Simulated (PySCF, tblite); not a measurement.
# C3H7BF2: bond homolysis

Aim: compute the bond homolysis of C3H7BF2 (`CC(C)B(F)F`).

Computed with tblite 0.8.0 and PySCF 2.14.0 and routines of our own; the level stands in each step. Atoms count from 0.

## 1. The starting structure

13 atoms, charge 0, multiplicity 1; geometry from: start built from the parent or by distance geometry.

## 2. Geometry optimisation with GFN2-xTB

The job: settings as JSON, then the geometry in Å.

```
{"job": {"kind": "relax", "xc": "GFN2-xTB", "basis": "xTB"}, "charge": 0, "multiplicity": 1}
C     -0.171400    -1.418300     0.023900
C      0.116700     0.034900    -0.418500
C      1.100200     0.679100     0.606500
B     -1.214500     0.910300    -0.565600
F     -2.508300     0.323600    -0.222800
F     -1.143700     2.256600    -1.027900
H     -0.683300    -1.426400     1.013000
H      0.761300    -1.996400     0.093000
H     -0.843700    -1.905300    -0.718100
H      0.612900    -0.006000    -1.385000
H      2.016300     0.095600     0.668800
H      0.613000     0.738200     1.613200
H      1.335900     1.715100     0.284000
```

Launch:

```sh
OMP_NUM_THREADS=1 python redox_run.py task.json out
```

One launch serves the whole session: the jobs run in the order shown.

Output:

```text
step      E/eV     max force
  0    -565.00745    3.738
  1    -565.40143    2.557
  2    -565.53957    3.035
  3    -565.61952    0.791
  4    -565.64312    0.414
  5    -565.65483    0.160
  6    -565.65590    0.094
  7    -565.65716    0.057
  8    -565.65734    0.045
  9    -565.65763    0.036
 10    -565.65777    0.027
 11    -565.65790    0.026
 12    -565.65796    0.017
 13    -565.65800    0.016
 14    -565.65806    0.022
 15    -565.65814    0.030
 16    -565.65822    0.022
 17    -565.65829    0.021
 18    -565.65836    0.023
 19    -565.65844    0.034
 20    -565.65852    0.033
 21    -565.65858    0.021
 22    -565.65860    0.017
 23    -565.65862    0.015
 24    -565.65865    0.022
 25    -565.65868    0.020
 26    -565.65870    0.010
```

Hardware: 1 thread of Arm Neoverse V2, shared host.

The steps of the relaxation:

```csv
step,energy from step 0 (eV),largest force (eV/Å)
0,0.0000,3.7378
1,-0.3940,2.5569
2,-0.5321,3.0350
3,-0.6121,0.7907
4,-0.6357,0.4139
5,-0.6474,0.1599
6,-0.6485,0.0936
7,-0.6497,0.0568
8,-0.6499,0.0452
9,-0.6502,0.0357
10,-0.6503,0.0273
11,-0.6505,0.0265
12,-0.6505,0.0170
13,-0.6506,0.0163
14,-0.6506,0.0221
15,-0.6507,0.0299
16,-0.6508,0.0222
17,-0.6508,0.0209
18,-0.6509,0.0233
19,-0.6510,0.0337
20,-0.6511,0.0328
21,-0.6511,0.0213
22,-0.6512,0.0166
23,-0.6512,0.0149
24,-0.6512,0.0217
25,-0.6512,0.0199
26,-0.6513,0.0103
```

Close pairs (by a distance rule), those that changed most:

```csv
bond,before (Å),after (Å),change (Å)
B3–F4,1.461,1.317,-0.144
B3–F5,1.425,1.319,-0.106
C2–H11,1.120,1.087,-0.033
C0–H6,1.114,1.087,-0.027
C0–H8,1.113,1.087,-0.026
C2–H12,1.110,1.087,-0.023
C1–C2,1.560,1.540,-0.020
C0–C1,1.546,1.533,-0.014
```

The end geometry stands in the next job.

## 3. Harmonic vibrations with GFN2-xTB

The job: settings as JSON, then the geometry in Å.

```
{"job": {"kind": "ir", "xc": "GFN2-xTB", "basis": "xTB"}, "charge": 0, "multiplicity": 1}
C     -0.177672    -1.423300     0.025810
C      0.102725     0.024125    -0.392611
C      1.077039     0.688785     0.597736
B     -1.214197     0.896007    -0.555417
F     -2.429376     0.461124    -0.292171
F     -1.183465     2.147280    -0.972592
H     -0.666782    -1.450172     0.996226
H      0.751604    -1.984573     0.091440
H     -0.828705    -1.909941    -0.695874
H      0.610710     0.002754    -1.365214
H      2.000312     0.117048     0.653742
H      0.637681     0.729783     1.591460
H      1.311348     1.702052     0.282010
```

Output:

```text
mode    cm-1     km/mol
  1      -1.1      0.07
  2     152.3      1.15
  3     178.4      1.90
  4     198.2      0.16
  5     249.1      1.49
  6     325.5      4.41
  7     421.7      8.84
  8     446.9     14.01
  9     574.7     73.93
 10     702.4     18.44
 11     937.8      4.33
 12     948.2      4.10
 13     994.6      1.53
 14    1039.4     35.04
 15    1132.3      2.11
 16    1163.3     53.76
 17    1225.9    164.61
 18    1272.1    209.14
 19    1279.6    221.52
 20    1315.7    117.68
 21    1403.7      1.15
 22    1419.7      1.76
 23    1492.2      0.23
 24    1497.0      4.01
 25    1502.0      7.22
 26    1506.0     10.03
 27    2913.5     30.35
 28    3030.4      0.40
 29    3033.4     63.32
 30    3038.6      8.74
 31    3044.4     58.00
 32    3046.6     10.50
 33    3048.7     34.66
ZPE 266.382  H(298)-E 288.756  G(298)-E 180.073 kJ/mol  S 364.53 J/(mol K)
```

The strongest bands and the atoms that carry them (share of the mass-weighted mode):

```csv
cm⁻¹,km/mol,atoms
575,73.9,B3 61 %
1163,53.8,"C1 24 %, C0 11 %"
1226,164.6,"B3 37 %, H9 28 %, F5 13 %"
1272,209.1,"B3 39 %, H9 30 %"
1280,221.5,"B3 37 %, H9 26 %, C1 15 %, F4 11 %"
1316,117.7,"C1 31 %, H9 25 %, B3 23 %"
3033,63.3,"H7 48 %, H10 34 %"
3044,58.0,"H8 38 %, H6 28 %, H11 22 %"
```

## 4. Geometry optimisation at PBE0-D3(BJ)/def2-SVP

The job, as its differences from that of step 3:

```diff
@@ -1,2 +1,2 @@
-{"job": {"kind": "ir", "xc": "GFN2-xTB", "basis": "xTB"}, "charge": 0, "multiplicity": 1}
+{"job": {"xc": "PBE0", "basis": "def2-SVP", "d3": "d3bj", "grid": 1, "kind": "geom"}, "charge": 0, "multiplicity": 1}
 C     -0.177672    -1.423300     0.025810
```

Output:

```text
step   0  E = -342.58252688  max force = 0.014509
step   1  E = -342.58442406  max force = 0.002233
step   2  E = -342.58276306  max force = 0.005082
step   3  E = -342.58393181  max force = 0.003065
step   4  E = -342.58435269  max force = 0.001785
step   5  E = -342.58448042  max force = 0.002073
step   6  E = -342.58454758  max force = 0.001221
step   7  E = -342.58454825  max force = 0.001356
step   8  E = -342.58460653  max force = 0.000697
step   9  E = -342.58462688  max force = 0.000475
step  10  E = -342.58464684  max force = 0.000664
step  11  E = -342.58465662  max force = 0.000655
step  12  E = -342.58464316  max force = 0.000288
step  13  E = -342.58464111  max force = 0.000217
step  14  E = -342.58464376  max force = 0.000140
step  15  E = -342.58464768  max force = 0.000085
step  16  E = -342.58465484  max force = 0.000178
optimisation converged
```

Run time: 82 s. Hardware: 1 thread of Arm Neoverse V2, shared host.

The steps of the relaxation: (the energy doesn't fall at every step)

```csv
step,energy from step 0 (eV),largest force component (eV/Å)
0,0.0000,0.7461
1,-0.0516,0.1148
2,-0.0064,0.2613
3,-0.0382,0.1576
4,-0.0497,0.0918
5,-0.0532,0.1066
6,-0.0550,0.0628
7,-0.0550,0.0697
8,-0.0566,0.0358
9,-0.0571,0.0244
10,-0.0577,0.0341
11,-0.0580,0.0337
12,-0.0576,0.0148
13,-0.0575,0.0112
14,-0.0576,0.0072
15,-0.0577,0.0044
16,-0.0579,0.0092
```

Distances of close pairs at the start and the end, largest changes first:

```csv
bond,before (Å),after (Å),change (Å)
C1–B3,1.588,1.567,-0.020
C2–H11,1.087,1.102,+0.015
C0–H6,1.087,1.102,+0.015
C2–H10,1.087,1.101,+0.014
C0–H7,1.088,1.101,+0.014
C1–H9,1.097,1.111,+0.014
C0–H8,1.087,1.100,+0.013
C2–H12,1.087,1.100,+0.013
```

The next job starts from the end point, and lists it.

```csv
at the end point,value
point group (found at 0.08 Å tolerance),C1
"rotational constants (GHz, main isotopes)","4.568, 2.910, 1.891"
dipole moment (D),1.53
```

## 5. Single point (C₃H₇BF₂): M06-2X/def2-TZVP

Geometry: PBE0-D3(BJ)/def2-SVP.

The job: settings as JSON, then the geometry in Å.

```
{"job": {"kind": "sp", "xc": "M06-2X", "basis": "def2-TZVP", "grid": 3}, "charge": 0, "multiplicity": 1}
C     -0.015647    -1.369851     0.426221
C      0.111868    -0.057798    -0.343006
C      0.941763     0.988604     0.404633
B     -1.264924     0.516505    -0.823810
F     -2.375825    -0.202639    -0.840968
F     -1.371904     1.756197    -1.275438
H     -0.542114    -1.220090     1.382604
H      0.974977    -1.790420     0.660777
H     -0.577520    -2.125750    -0.141835
H      0.636617    -0.269545    -1.299109
H      1.952806     0.609510     0.622071
H      0.477370     1.249202     1.369666
H      1.046222     1.917719    -0.174350
```

Output:

```text
coarse grid: 48624 points
cycle   1  E = -343.1447449536  dE =  6.486e-01  |g| = 5.950e-01  |ddm| = 2.484e+00
cycle   2  E = -343.1502406265  dE = -5.496e-03  |g| = 6.508e-01  |ddm| = 6.318e-01
cycle   3  E = -343.2096709069  dE = -5.943e-02  |g| = 3.757e-02  |ddm| = 2.872e-01
cycle   4  E = -343.2098950769  dE = -2.242e-04  |g| = 2.270e-02  |ddm| = 4.010e-02
cycle   5  E = -343.2100116224  dE = -1.165e-04  |g| = 4.588e-03  |ddm| = 1.842e-02
cycle   6  E = -343.2100168419  dE = -5.220e-06  |g| = 7.316e-04  |ddm| = 4.240e-03
final grid: 153584 points
cycle   7  E = -343.2110586621  dE = -8.004e-06  |g| = 2.068e-03  |ddm| = 1.694e-02
cycle   8  E = -343.2110587300  dE = -6.791e-08  |g| = 2.063e-03  |ddm| = 2.231e-03
cycle   9  E = -343.2110593140  dE = -5.840e-07  |g| = 1.419e-04  |ddm| = 9.032e-04
cycle  10  E = -343.2110593170  dE = -2.965e-09  |g| = 7.785e-05  |ddm| = 1.822e-04
converged SCF energy = -343.2110593170
```

It took 31 s on 1 thread of Arm Neoverse V2, shared host.

The fields below are evaluated on a grid from the run's orbitals.

Frontier orbitals at M06-2X/def2-TZVP, with the share of their density that lies nearest to each atom:

```csv
orbital,energy (eV),lies on
HOMO,-10.28,"C1 24 %; B3 18 %; H7, H9, H10 about 11 % each"
LUMO,0.89,"B3 29 %; H11 13 %; F4, F5 about 10 % each"
```

ELF in a plane through or near 8 of the atoms.

Ten even steps from '0' (0.00) to '9' (1.00):
```
0000000000000000000000000000
0000000000000000000000000000
0000000000000000000000000000
0000000000110000000000000000
0000000027896200023100000000
0000000269999600799981000000
0000000159999501999993000000
0000135557896202899971000000
0000799996128656533653200000
0000899998678448613999850000
0000378873245326658999980000
0000000000028996214999960000
0000000356431232000011100000
0000002686683147764000000000
0000002685684167876200000000
0000000357750057764100000000
0000000123320024431000000000
0000000000000000000000000000
0000000000000000000000000000
0000000000000000000000000000
```
The map spans 9.6 Å across and 9.9 Å up, centred on the molecule. Atoms in the plane (x, y in Å): C0 (1.4, 0.5), C1 (0.0, -0.1), B3 (-0.2, -1.6), F5 (-1.4, -2.1), H7 (1.5, 1.5), H8 (2.2, -0.2), H10 (-1.1, 1.8), H12 (-2.1, 0.4).

log10 of the density (e/Å³) in the same plane.

Ten even steps from ' ' (-4.0) to '@' (1.0):
```
                                                        
                                                        
                    ....                                
              ..::::----::::..............              
          ....----========----::--------::....          
        ..::--==++********++====++++++++==--::..        
      ..::--==++**##%%%%##**++++**####**++==--::..      
    ..::--==++**##%%%%%%##******##%%%%##**++==--..      
    ..::==++**##%%%%%%%%%%######%%%%%%####++==--::..    
    ..::==++**%%%%%%%%%%%%%%%%%%%%@@@@%%##**++==::..    
    ..::--==++********##%%@@%%%%######%%%%**++==--::    
      ..::--==++++++****##%%%%##**********++====::..    
        ::--==++**######%%%%####**++++======--::..      
        ::--++##%%@@@@@@%%%%##%%####**==--::....        
        ::--++##%%@@@@@@####%%%%%%##**++--::..          
        ..--==++**######**++**######**==--..            
          ..--====++++++====++++++++==--::              
              ::::------::::--------::..                
                  ....................                  
                                                        
```
The map spans 9.6 Å across and 9.9 Å up, centred on the molecule. Atoms in the plane (x, y in Å): C0 (1.4, 0.5), C1 (0.0, -0.1), B3 (-0.2, -1.6), F5 (-1.4, -2.1), H7 (1.5, 1.5), H8 (2.2, -0.2), H10 (-1.1, 1.8), H12 (-2.1, 0.4).

On the surface of density 0.002 e/bohr³ the electrostatic potential runs from -0.77 V near F5 to 1.75 V near B3.

## 6. Geometry optimisation with GFN2-xTB

This step treats C3H6BF2 radical, labelled `C[C](C)B(F)F` (the label fixes atoms and charge, not where charge and spin sit).

The job: settings as JSON, then the geometry in Å.

```
{"job": {"kind": "relax", "xc": "GFN2-xTB", "basis": "xTB"}, "charge": 0, "multiplicity": 2}
C      0.000600    -1.376000     0.420900
C      0.101100    -0.049100    -0.366000
C      0.959200     0.981000     0.407800
B     -1.267400     0.531100    -0.844400
F     -2.379000    -0.206500    -0.829600
F     -1.382900     1.754500    -1.284200
H     -0.541700    -1.214300     1.371600
H      0.986400    -1.781400     0.665800
H     -0.568500    -2.132600    -0.143100
H      1.943400     0.606800     0.627400
H      0.470500     1.245200     1.362800
H      1.037800     1.911000    -0.174500
```

Output:

```text
step      E/eV     max force
  0    -549.76021    3.050
  1    -549.93037    2.079
  2    -550.05175    0.835
  3    -550.08175    0.382
  4    -550.10374    0.462
  5    -550.12664    0.521
  6    -550.16687    0.581
  7    -550.20615    0.553
  8    -550.24188    0.485
  9    -550.27118    0.463
 10    -550.28968    0.356
 11    -550.30269    0.273
 12    -550.31063    0.229
 13    -550.31390    0.155
 14    -550.31615    0.142
 15    -550.31793    0.084
 16    -550.31862    0.051
 17    -550.31894    0.057
 18    -550.31936    0.065
 19    -550.31999    0.069
 20    -550.32074    0.077
 21    -550.32145    0.077
 22    -550.32222    0.078
 23    -550.32336    0.080
 24    -550.32513    0.115
 25    -550.32686    0.099
 26    -550.32771    0.067
 27    -550.32805    0.040
 28    -550.32824    0.037
 29    -550.32844    0.044
 30    -550.32865    0.027
 31    -550.32881    0.028
 32    -550.32891    0.027
 33    -550.32902    0.030
 34    -550.32915    0.034
 35    -550.32930    0.034
 36    -550.32946    0.037
 37    -550.32966    0.051
 38    -550.32992    0.058
 39    -550.33024    0.054
 40    -550.33054    0.040
 41    -550.33076    0.035
 42    -550.33093    0.036
 43    -550.33112    0.046
 44    -550.33136    0.047
 45    -550.33163    0.038
 46    -550.33193    0.046
 47    -550.33226    0.056
 48    -550.33274    0.064
 49    -550.33358    0.093
 50    -550.33495    0.108
 51    -550.33660    0.094
 52    -550.33813    0.096
 53    -550.33912    0.112
 54    -550.33709    0.306
 55    -550.34084    0.073
 56    -550.34155    0.052
 57    -550.34151    0.158
 58    -550.34274    0.019
 59    -550.34299    0.026
 60    -550.34319    0.059
 61    -550.34332    0.034
 62    -550.34353    0.019
 63    -550.34375    0.025
 64    -550.34386    0.029
 65    -550.34390    0.024
 66    -550.34395    0.019
 67    -550.34398    0.016
 68    -550.34401    0.015
 69    -550.34403    0.017
 70    -550.34406    0.019
 71    -550.34410    0.016
 72    -550.34414    0.011
 73    -550.34415    0.008
```

Relaxation path: (not every step is listed)

```csv
step,energy from step 0 (eV),largest force (eV/Å)
0,0.0000,3.0498
1,-0.1702,2.0790
2,-0.2915,0.8355
3,-0.3215,0.3824
4,-0.3435,0.4623
5,-0.3664,0.5210
6,-0.4067,0.5807
7,-0.4459,0.5526
8,-0.4817,0.4850
14,-0.5559,0.1423
20,-0.5605,0.0767
26,-0.5675,0.0665
32,-0.5687,0.0269
38,-0.5697,0.0577
44,-0.5711,0.0471
50,-0.5747,0.1080
56,-0.5813,0.0519
62,-0.5833,0.0191
68,-0.5838,0.0148
69,-0.5838,0.0175
70,-0.5838,0.0187
71,-0.5839,0.0156
72,-0.5839,0.0112
73,-0.5839,0.0084
```

Distances of close pairs at the start and the end, largest changes first:

```csv
bond,before (Å),after (Å),change (Å)
C1–C2,1.548,1.487,-0.061
C0–C1,1.546,1.486,-0.060
C1–B3,1.562,1.513,-0.048
B3–F5,1.305,1.334,+0.029
C2–H9,1.076,1.093,+0.017
C0–H8,1.102,1.086,-0.016
C2–H11,1.100,1.086,-0.014
C0–H6,1.106,1.093,-0.014
```

The final coordinates are the input of the step that follows.

## 7. Vibrational analysis with GFN2-xTB

The job: settings as JSON, then the geometry in Å.

```
{"job": {"kind": "ir", "xc": "GFN2-xTB", "basis": "xTB"}, "charge": 0, "multiplicity": 2}
C     -0.082330    -1.322821     0.556738
C     -0.146180     0.061362     0.018679
C      0.900868     1.005300     0.490371
B     -1.220172     0.481244    -0.961271
F     -2.163699    -0.350271    -1.406755
F     -1.310188     1.715124    -1.460081
H     -0.183399    -1.314046     1.644573
H      0.887611    -1.775331     0.338984
H     -0.867114    -1.943864     0.135356
H      1.891396     0.650461     0.195327
H      0.904059     1.062907     1.581021
H      0.748617     1.999752     0.081567
```

Output:

```text
mode    cm-1     km/mol
  1     -34.0      0.00
  2      81.4      3.39
  3      97.1      0.00
  4     162.1      0.42
  5     276.5      4.44
  6     308.1      8.41
  7     424.4      1.17
  8     432.8      9.97
  9     505.8     88.14
 10     682.5      0.20
 11     930.0      0.08
 12     973.7      0.63
 13     985.8     23.20
 14     999.7      8.34
 15    1137.1    288.24
 16    1212.5    368.92
 17    1258.0     13.30
 18    1378.6     12.58
 19    1385.6      0.26
 20    1409.5    149.56
 21    1446.7      0.26
 22    1453.0      0.12
 23    1459.8     14.29
 24    1481.5     55.03
 25    2947.8      1.04
 26    2950.5     27.26
 27    2972.2      0.94
 28    2978.2     32.48
 29    3061.1     15.82
 30    3061.7      7.73
ZPE 230.206  H(298)-E 253.327  G(298)-E 146.486 kJ/mol  S 358.35 J/(mol K)
```

The strongest bands and the atoms that carry them (share of the mass-weighted mode):

```csv
cm⁻¹,km/mol,atoms
506,88.1,"B3 65 %, C1 20 %"
986,23.2,"H8 19 %, C0 18 %, C2 18 %, H11 17 %"
1137,288.2,B3 32 %
1212,368.9,"B3 73 %, F5 13 %, F4 13 %"
1410,149.6,"C1 31 %, B3 28 %"
1482,55.0,"H10 15 %, H7 14 %, H6 14 %, H9 14 %"
2950,27.3,"H6 38 %, H7 24 %, H9 20 %"
2978,32.5,"H10 30 %, H7 28 %, H6 21 %, H9 17 %"
```

(Part 1 of 4 ends here.)
